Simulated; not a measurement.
# CdFeC4N4: a trial structure relaxed, part 2 of 4

The task: take a trial cell of CdFeC4N4 to zero force and stress.

DFT PBE, scalar-relativistic, plane waves, PAW.

### 3 Coarse relaxation

Contents of input.yaml:

```yaml
crystal:
  lattice:
    - [6.01079365, 0.0, 0.0]
    - [0.0, 6.01079365, 0.0]
    - [0.0, 0.0, 6.01079365]
  atoms:
    - { symbol: Cd, position: [0.5, 0.5, 0.5] }
    - { symbol: Fe, position: [0.0, 0.0, 0.0], spin: 4.0 }
    - { symbol: C, position: [0.18614927, 0.18614927, 0.18614927] }
    - { symbol: C, position: [0.18614927, 0.81385073, 0.81385073] }
    - { symbol: C, position: [0.81385073, 0.18614927, 0.81385073] }
    - { symbol: C, position: [0.81385073, 0.81385073, 0.18614927] }
    - { symbol: "N", position: [0.2985304, 0.2985304, 0.2985304] }
    - { symbol: "N", position: [0.2985304, 0.7014696, 0.7014696] }
    - { symbol: "N", position: [0.7014696, 0.2985304, 0.7014696] }
    - { symbol: "N", position: [0.7014696, 0.7014696, 0.2985304] }
basis:
  ecutwfc: 420
kpoints:
  mp_grid: { grid: [4, 4, 4] }
hamiltonian:
  xc: pbe
scf:
  occupations: { method: gaussian, width: 0.1 }
  lower_state_search: "off"
output:
  forces: true
  stress: true
  eigenvalues: true
  populations: true
magnetization:
  spin_polarized: true
relax:
  adjacent_minimum: "off"
  f_tol: 0.04
  max_steps: 70
  cell: { stress_tol: 0.4 }
```

Command:

```bash
$ dft run input.yaml --threads 1 --pin off --max-ram 2560MiB --backend cpu --events-out ev --progress --plain --runs-dir out
```

What it wrote:

```text
Warning: RAYON_NUM_THREADS=1 ignored (pool sized by the plan → 1); use --threads N
Engine: dft, x86_64-unknown-linux-gnu
Pseudopotentials: kind: paw
Pseudopotential: Cd, paw, valence charge 20, recommended cutoff 420 eV (normal), Cd.paw
Pseudopotential: Fe, paw, valence charge 16, recommended cutoff 420 eV (normal), Fe.paw
Pseudopotential: C, paw, valence charge 4, recommended cutoff 420 eV (normal), C.paw
Pseudopotential: N, paw, valence charge 5, recommended cutoff 420 eV (normal), N.paw
Functional definition: PBE
  parameter kappa = 0.804
  parameter beta = 0.06672455060314922
  exchange = pbe_x(kappa = kappa, mu = beta*pi^2/3)
  correlation = pbe_c(beta = beta)
Crystal: 10 atoms, lattice volume = 217.168 Å³
Basis set: ecut = 420 eV, 4169 PW (Γ), exchange–correlation on 90×90×90 points (8 copies of the dense FFT grid, shifted against one another)
Bands: 48, of which v1, the nominal top of the filled ones, is band 36 counted from 1 (35 counted from 0)
Symmetry: 24 space group operations
Space group: P-43m (ITA 215), of the structure as read, at distance tolerance 6.0e-5 Å
Magnetic group: BNS 215.70 (UNI 1572), of the structure as read, at distance tolerance 6.0e-5 Å
k-points: 10 of 64 (time reversal used)
Non-local potential: Cd, projectors of the file, l = 0: 3, l = 1: 2, l = 2: 2, l = 3: 1
Non-local potential: Fe, projectors of the file, l = 0: 3, l = 1: 2, l = 2: 3, l = 3: 1
Non-local potential: C, projectors of the file, l = 0: 2, l = 1: 2, l = 2: 1
Non-local potential: N, projectors of the file, l = 0: 2, l = 1: 2, l = 2: 1
PAW form: soft (Blöchl's): semilocal exchange-correlation on the pseudo side does not see the compensation charge
PAW one-centre angular grid: Cd, 590 points (default); XC on 64 Gauss nodes
PAW one-centre angular grid: Fe, 590 points (default); XC on 64 Gauss nodes
PAW one-centre angular grid: C, 110 points (default); XC on 64 Gauss nodes
PAW one-centre angular grid: N, 110 points (default); XC on 64 Gauss nodes
Initial density: superposition of atomic densities (chi_scale 0.1, normalization cell, long waves kept (reshape's long-wave potential 0.03 eV rms))
Starting moments: Σ|m| = 4 μB on 1 of 10 sites
Initial wavefunctions: pseudopotential atomic-orbital guess
Functional: x = pbe(κ = 0.804, μ = 0.2195149727645171), c = pbe(β = 0.06672455060314922)
SCF iter   1: F=—  HF=-15276.851113 eV  |F-HF|=—  |Δ(HF+E_count)|=         —  Δρ=6.81e-2 (↑4.56e-2 ↓6.81e-2)  dr2=2.66e1  dr2_m=9.59e-1  M=4.000 μB ∫|m|=4.000 μB  β_m=0.30  ethr=3.10e-3  ⟨swp⟩=6.5  Hψ=4014  notcnv=0
preconditioner: auto → none  [metal: Δε(μ)=0.002 eV  Ē_g=11.699 eV  σ=0.100 eV  W_gap=0.01  n_scr=32 (ndim 8)  ℏωp=18.9 eV  f_vac=0.271  D(μ)=11.08/eV (n_scr^D=92)  sad-step TF]
SCF iter   2: F=—  HF=-15273.055393 eV  |F-HF|=—  |Δ(HF+E_count)|=    3.80e0  Δρ=3.56e-2 (↑3.56e-2 ↓3.24e-2)  dr2=7.62e0  dr2_m=3.15e-1  M=4.000 μB ∫|m|=4.006 μB  β_m=0.30  ethr=3.10e-3  ⟨swp⟩=3.5  Hψ=2168  notcnv=0  defer=83
SCF iter   3: F=—  HF=-15270.861073 eV  |F-HF|=—  |Δ(HF+E_count)|=    2.19e0  Δρ=2.56e-2 (↑1.63e-2 ↓2.56e-2)  dr2=2.69e0  dr2_m=3.72e-1  M=4.000 μB ∫|m|=4.004 μB  β_m=0.30  ethr=3.10e-3  ⟨swp⟩=3.0  Hψ=1893  notcnv=0  defer=81
Mixer restart at iter 3: flushing history
spin-set hold released at iteration 3 (the charge has settled, or the pull on large starting moments outlasts its swing): the magnetisation degrees of freedom join the quasi-Newton model from the next iteration; the mixer history was flushed
SCF iter   4: F=—  HF=-15270.536219 eV  |F-HF|=—  |Δ(HF+E_count)|=   3.25e-1  Δρ=2.61e-2 (↑2.61e-2 ↓1.24e-2)  dr2=2.04e0  dr2_m=1.90e-1  M=4.000 μB ∫|m|=4.029 μB  β_m=0.31  ethr=3.10e-3  ⟨swp⟩=3.0  Hψ=1487  notcnv=0  defer=81
SCF iter   5: F=—  HF=-15270.415401 eV  |F-HF|=—  |Δ(HF+E_count)|=   1.21e-1  Δρ=1.75e-2 (↑6.92e-3 ↓1.75e-2)  dr2=1.18e0  dr2_m=1.33e-1  M=4.000 μB ∫|m|=4.008 μB  β_m=0.25  ethr=2.84e-3  ⟨swp⟩=3.2  Hψ=1821  notcnv=0  defer=77
SCF iter   6: F=—  HF=-15270.274437 eV  |F-HF|=—  |Δ(HF+E_count)|=   1.41e-1  Δρ=5.28e-3 (↑5.28e-3 ↓3.47e-3)  dr2=3.90e-2  dr2_m=2.34e-2  M=4.000 μB ∫|m|=4.030 μB  β_m=0.36  ethr=1.64e-3  ⟨swp⟩=2.6  Hψ=1330  notcnv=0  defer=75
SCF iter   7: F=—  HF=-15270.290793 eV  |F-HF|=—  |Δ(HF+E_count)|=   1.64e-2  Δρ=2.59e-3 (↑2.59e-3 ↓2.00e-3)  dr2=2.64e-2  dr2_m=4.23e-3  M=4.000 μB ∫|m|=4.038 μB  β_m=0.33  ethr=5.41e-5  ⟨swp⟩=2.0  Hψ=1512  notcnv=0  defer=75
SCF iter   8: F=—  HF=-15270.288784 eV  |F-HF|=—  |Δ(HF+E_count)|=   2.01e-3  Δρ=7.78e-4 (↑7.78e-4 ↓6.80e-4)  dr2=6.22e-4  dr2_m=8.53e-4  M=4.000 μB ∫|m|=4.043 μB  β_m=0.58  ethr=3.66e-5  ⟨swp⟩=2.5  Hψ=1536  notcnv=0  defer=75
SCF iter   9: F=—  HF=-15270.288867 eV  |F-HF|=—  |Δ(HF+E_count)|=   8.30e-5  Δρ=2.17e-4 (↑2.17e-4 ↓1.66e-4)  dr2=6.25e-5  dr2_m=4.01e-5  M=4.000 μB ∫|m|=4.050 μB  β_m=0.63  ethr=8.64e-7  ⟨swp⟩=2.0  Hψ=1606  notcnv=0  defer=75
SCF iter  10: F=—  HF=-15270.288783 eV  |F-HF|=—  |Δ(HF+E_count)|=   8.39e-5  Δρ=1.14e-4 (↑8.94e-5 ↓1.14e-4)  dr2=2.08e-5  dr2_m=1.53e-5  M=4.000 μB ∫|m|=4.052 μB  β_m=0.82  ethr=8.68e-8  ⟨swp⟩=2.0  Hψ=1508  notcnv=0  defer=75
SCF iter  11: F=—  HF=-15270.288797 eV  |F-HF|=—  |Δ(HF+E_count)|=   1.35e-5  Δρ=3.33e-5 (↑3.11e-5 ↓3.33e-5)  dr2=1.18e-6  dr2_m=1.73e-6  M=4.000 μB ∫|m|=4.055 μB  β_m=0.88  ethr=2.89e-8  ⟨swp⟩=2.0  Hψ=1450  notcnv=0  defer=75
SCF iter  12: F=—  HF=-15270.288799 eV  |F-HF|=—  |Δ(HF+E_count)|=   2.11e-6  Δρ=1.67e-5 (↑1.50e-5 ↓1.67e-5)  dr2=1.62e-6  dr2_m=1.23e-7  M=4.000 μB ∫|m|=4.056 μB  β_m=0.70  ethr=1.64e-9  ⟨swp⟩=2.7  Hψ=1779  notcnv=0  defer=75
SCF iter  13: F=-15270.288798 eV  HF=-15270.288798 eV  |F-HF|=9.31e-9  |Δ(HF+E_count)|=   3.93e-7  Δρ=3.75e-6 (↑3.46e-6 ↓3.75e-6)  dr2=1.04e-8  dr2_m=2.23e-8  M=4.000 μB ∫|m|=4.056 μB  ethr=1.39e-10  ⟨swp⟩=10.8  Hψ=5078  notcnv=0
SCF 1 converged in 13 iterations: F = -15270.288798 eV  dr2 = 1.04e-8
relax step   1: F+E_penalty+E_count = -15270.28879825 eV  Δ(F+E_penalty+E_count) = +0.000e0 eV  max|allowed force component| = 6.130e-1 eV/Å  Δτ_max = 0.0000 Å  P = +3.000 GPa  Ω = 217.168 Å³  (13 SCF iters, dr2 threshold 1.00e-7 eV, accepted)
[... 16 lines left out ...]
relax step   2: F+E_penalty+E_count = -15270.45474352 eV  Δ(F+E_penalty+E_count) = -1.659e-1 eV  max|allowed force component| = 1.811e-1 eV/Å  Δτ_max = 0.0328 Å  P = +1.036 GPa  Ω = 227.660 Å³  energy of the carried Pulay correction = -1.774e-2 eV  (8 SCF iters, dr2 threshold 1.00e-6 eV, accepted)
[... 14 lines left out ...]
relax step   3: F+E_penalty+E_count = -15270.47369031 eV  Δ(F+E_penalty+E_count) = -1.895e-2 eV  max|allowed force component| = 4.023e-2 eV/Å  Δτ_max = 0.0114 Å  P = +0.105 GPa  Ω = 233.367 Å³  energy of the carried Pulay correction = -2.704e-2 eV  (8 SCF iters, dr2 threshold 1.00e-6 eV, accepted)
[... 12 lines left out ...]
relax step   4: F+E_penalty+E_count = -15270.46887126 eV  Δ(F+E_penalty+E_count) = +4.819e-3 eV  max|allowed force component| = 3.009e-1 eV/Å  Δτ_max = 0.0055 Å  P = +0.579 GPa  Ω = 233.645 Å³  energy of the carried Pulay correction = -2.749e-2 eV  (8 SCF iters, dr2 threshold 1.01e-7 eV, rejected (line search))
[... 13 lines left out ...]
relax step   5: F+E_penalty+E_count = -15270.47348914 eV  Δ(F+E_penalty+E_count) = +2.012e-4 eV  max|allowed force component| = 5.303e-3 eV/Å  Δτ_max = 0.0021 Å  P = +0.067 GPa  Ω = 233.826 Å³  energy of the carried Pulay correction = -2.778e-2 eV  (9 SCF iters, accepted)
[... 12 lines left out ...]
relax step   6: F+E_penalty+E_count = -15270.51270554 eV  Δ(F+E_penalty+E_count) = -3.922e-2 eV  max|allowed force component| = 5.923e-3 eV/Å  Δτ_max = 0.0000 Å  P = +0.305 GPa  Ω = 233.826 Å³  stress off target by 3.05e-1 GPa  SCF on the basis re-selected at this cell (its energy is not comparable with the rows above)  (8 SCF iters)
basis re-selected at this cell: Δ(F+E_penalty+E_count) = -3.922e-2 eV, ΔP = +0.238 GPa vs the last step (what re-selecting the basis moved, of the pressure what is left beyond the Pulay correction that the steps carried, after the strain that the cell walked since its last selection, with what the two solves' SCF thresholds leave and, on support functions, any second-order correction that the steps lacked; it is no measure of the basis error at this ecutwfc). This SCF's stress stands 3.05e-1 GPa from its target on what of the cell is left free (relax.cell.stress_tol is 4.00e-1 GPa) and its largest allowed force component is 5.92e-3 eV/Å (relax.f_tol is 4.00e-2 eV/Å): within both
SCF converged after 8 iterations
Magnetization: 4.0000 μB (38.0000 up, 34.0000 down)
Absolute magnetization: 4.0431 μB (∫|ρ↑−ρ↓|, with the PAW one-centre terms)
Spin contamination: 0.0311 ħ² per cell (⟨S²⟩ above its minimum at these occupations)
Per-site moments (μB) at R_I (Å): [(0.005835811981780338, 0.8995770638193655), (2.8972186411310568, 0.8196538267820477), (0.001686098096068226, 0.48159338790191125), (0.001686098096068168, 0.48159338790191114), (0.0016860980960682055, 0.48159338790191114), (0.0016860980960682274, 0.48159338790191114), (0.034445951826559434, 0.48159338790191125), (0.0344459518265594, 0.48159338790191114), (0.03444595182655943, 0.48159338790191114), (0.03444595182655936, 0.48159338790191114)]
Free energy (F): -15270.512706 eV
Harris-Foulkes:  -15270.512706 eV  (|F-HF|=9.09e-10)
Internal energy: -15270.456860 eV  (E = F + TS)
E sigma→0 (E₀):  -15270.484783 eV
Entropy (-TS):   -0.055846 eV (-5.585 meV/atom)
Fermi energy:    0.713568 eV
--- Per-component energies (eV) ---
  E_band       = -1397.284406
  E_kinetic    = 1698.739747
  E_local      = -11666.011029  (includes V_loc(G=0)·N_el)
  E_nonlocal   = 559.572846
  E_hartree    = 4922.574342
  E_xc         = -709.479280
  E_vxc        = -891.997244  (∫ρ·V_xc dr)
  E_paw        = -6356.932445  (= ΣΔE_a)
  E_vpaw       = -942.734568  (= ΣTr[D̂ρ^β])
  E_aug_tail   = 0.001290  (compensation charges beyond the density's cutoff)
  E_ewald      = -3718.922330
  E_smearing   = -0.055846  (= −TS)
  E_closure    = -0.000000  (closes the sum)
  Σ components = -15270.512706   (vs F -15270.512706, Δ=0.00e0)
--- Forces (eV/Å), atoms counted from 1 ---
  atom   1  Cd     0.00000000     0.00000000    -0.00000000
  atom   2  Fe     0.00000000     0.00000000     0.00000000
  atom   3  C      0.00592333     0.00592333     0.00592333
  atom   4  C      0.00592333    -0.00592333    -0.00592333
  atom   5  C     -0.00592333     0.00592333    -0.00592333
  atom   6  C     -0.00592333    -0.00592333     0.00592333
  atom   7  N      0.00004342     0.00004342     0.00004342
  atom   8  N      0.00004342    -0.00004342    -0.00004342
  atom   9  N     -0.00004342     0.00004342    -0.00004342
  atom  10  N     -0.00004342    -0.00004342     0.00004342
  max |Σ_I F_I| component: 7.01e-18 eV/Å
--- Stress (GPa, compression-positive) ---
        0.305029      -0.000000      -0.000000
       -0.000000       0.305029       0.000000
       -0.000000       0.000000       0.305029
  P = ⅓ Tr σ = 0.3050 GPa (3.050 kbar)
--- Band table (eV; the first three rows and the last of 20) ---
  k-point 0 ↑: bands = ["-100.9089", "-88.4286", "-61.9970", "-61.9970", "-61.9970", "-54.4487", "-54.4487", "-54.4487", "-16.8564", "-16.7844", "-16.7844", "-16.7844", "-7.8886", "-7.8886", "-7.8886", "-7.2994", "-6.9560", "-6.9560", "-5.3096", "-5.3096", "-5.3096", "-5.2349", "-3.6813", "-3.6813", "-3.6813", "-3.4179", "-3.4179", "-2.7826", "-2.7826", "-2.7826", "-2.6953", "-2.6953", "-2.6953", "-1.5667", "-1.5667", "-0.5706", "-0.5706", "-0.5706", "4.5461", "4.5461", "4.5461", "4.9763", "5.2831", "5.2831", "6.1024", "6.1024", "6.1024", "6.6639"]
[... 3 lines left out ...]
--- Relaxed structure (5 steps of the walk, 4 accepted, 1 SCFs on fresh bases) ---
  F+E_penalty+E_count = -15270.51270554 eV   max|allowed force component| = 5.923e-3 eV/Å   (the final SCF, on the basis selected at the relaxed cell)
  cell:  # Å, volume = 233.8258 Å³
    - [6.160710252765858, -1.4604968744936538e-33, -3.904020491434959e-33]
    - [2.2629676846550018e-33, 6.160710252765858, 2.571918946567121e-33]
    - [-3.631180415980101e-33, 2.571918946567121e-33, 6.160710252765858]
  atoms:
    - { symbol: Cd, position: [0.5, 0.5, 0.5] }
    - { symbol: Fe, position: [2.0021722280533022e-19, 2.886014022419179e-20, 3.6075175280238905e-21] }
    - { symbol: C, position: [0.1862151910054934, 0.1862151910054934, 0.1862151910054934] }
    - { symbol: C, position: [0.1862151910054934, 0.8137848089945066, 0.8137848089945066] }
    - { symbol: C, position: [0.8137848089945066, 0.1862151910054934, 0.8137848089945066] }
    - { symbol: C, position: [0.8137848089945066, 0.8137848089945066, 0.1862151910054934] }
    - { symbol: N, position: [0.29562724007408603, 0.29562724007408603, 0.29562724007408603] }
    - { symbol: N, position: [0.29562724007408603, 0.704372759925914, 0.704372759925914] }
    - { symbol: N, position: [0.704372759925914, 0.29562724007408603, 0.704372759925914] }
    - { symbol: N, position: [0.704372759925914, 0.704372759925914, 0.29562724007408603] }
--- Löwdin populations: 10 sites ---
  site symbol       q [e]    m [muB]
     0     Cd     18.4952     0.0094
     1     Fe     14.9372     3.2377
     2      C      4.1281     0.0768
     3      C      4.1281     0.0768
     4      C      4.1281     0.0768
     5      C      4.1281     0.0768
     6      N      5.3510     0.0891
     7      N      5.3510     0.0891
     8      N      5.3510     0.0891
     9      N      5.3510     0.0891
  spilling = 0.009044 (of n_electrons = 72.000000)
```

It took 1.8 min on 1 thread of Intel Xeon Platinum 8259CL at 2.50GHz (Skylake/Cascade Lake), shared host; peak memory 0.61 GiB.

The steps of the relaxation:

| step | E - E(step 1) (eV/cell) | largest force component (eV/Å) | pressure (GPa) | volume (Å³) |
| --- | --- | --- | --- | --- |
| 1 | 0.0000 | 0.6130 | 3.00 | 217.17 |
| 2 | -0.1659 | 0.1811 | 1.04 | 227.66 |
| 3 | -0.1849 | 0.0402 | 0.11 | 233.37 |
| 4 | -0.1801 | 0.3009 | 0.58 | 233.65 |
| 5 | -0.1847 | 0.0053 | 0.07 | 233.83 |
| 6 | -0.2239 | 0.0059 | 0.31 | 233.83 |

Step 1 is the start. Step 6 repeats the geometry before it on a plane-wave basis chosen anew for that cell, so its energy need not be comparable with the rows above. Step 4 was tried and not accepted.

|  | before | after | change |
| --- | --- | --- | --- |
| a (Å) | 6.011 | 6.161 | +2.5 % |
| b (Å) | 6.011 | 6.161 | +2.5 % |
| c (Å) | 6.011 | 6.161 | +2.5 % |
| volume (Å³/atom) | 21.72 | 23.38 | +7.7 % |
| shortest distance (Å) | 1.170 | 1.167 | -0.2 % |
| space group (0.01 Å) | P-43m | P-43m | same |

The run keeps the 24 symmetry operations of the start, so it could not have lowered the symmetry.

By site:

```
atom  moment in the atom's sphere (μB)  Löwdin electrons
 Cd1                              0.01             18.50
 Fe2                              2.90             14.94
  C3                              0.00              4.13
  C4                              0.00              4.13
  C5                              0.00              4.13
  C6                              0.00              4.13
  N7                              0.03              5.35
  N8                              0.03              5.35
  N9                              0.03              5.35
 N10                              0.03              5.35
```

The Löwdin counts miss 0.65 of the 72 electrons, which the atomic orbitals do not span, so they are no charges.

(Part 2 of 4 ends here.)
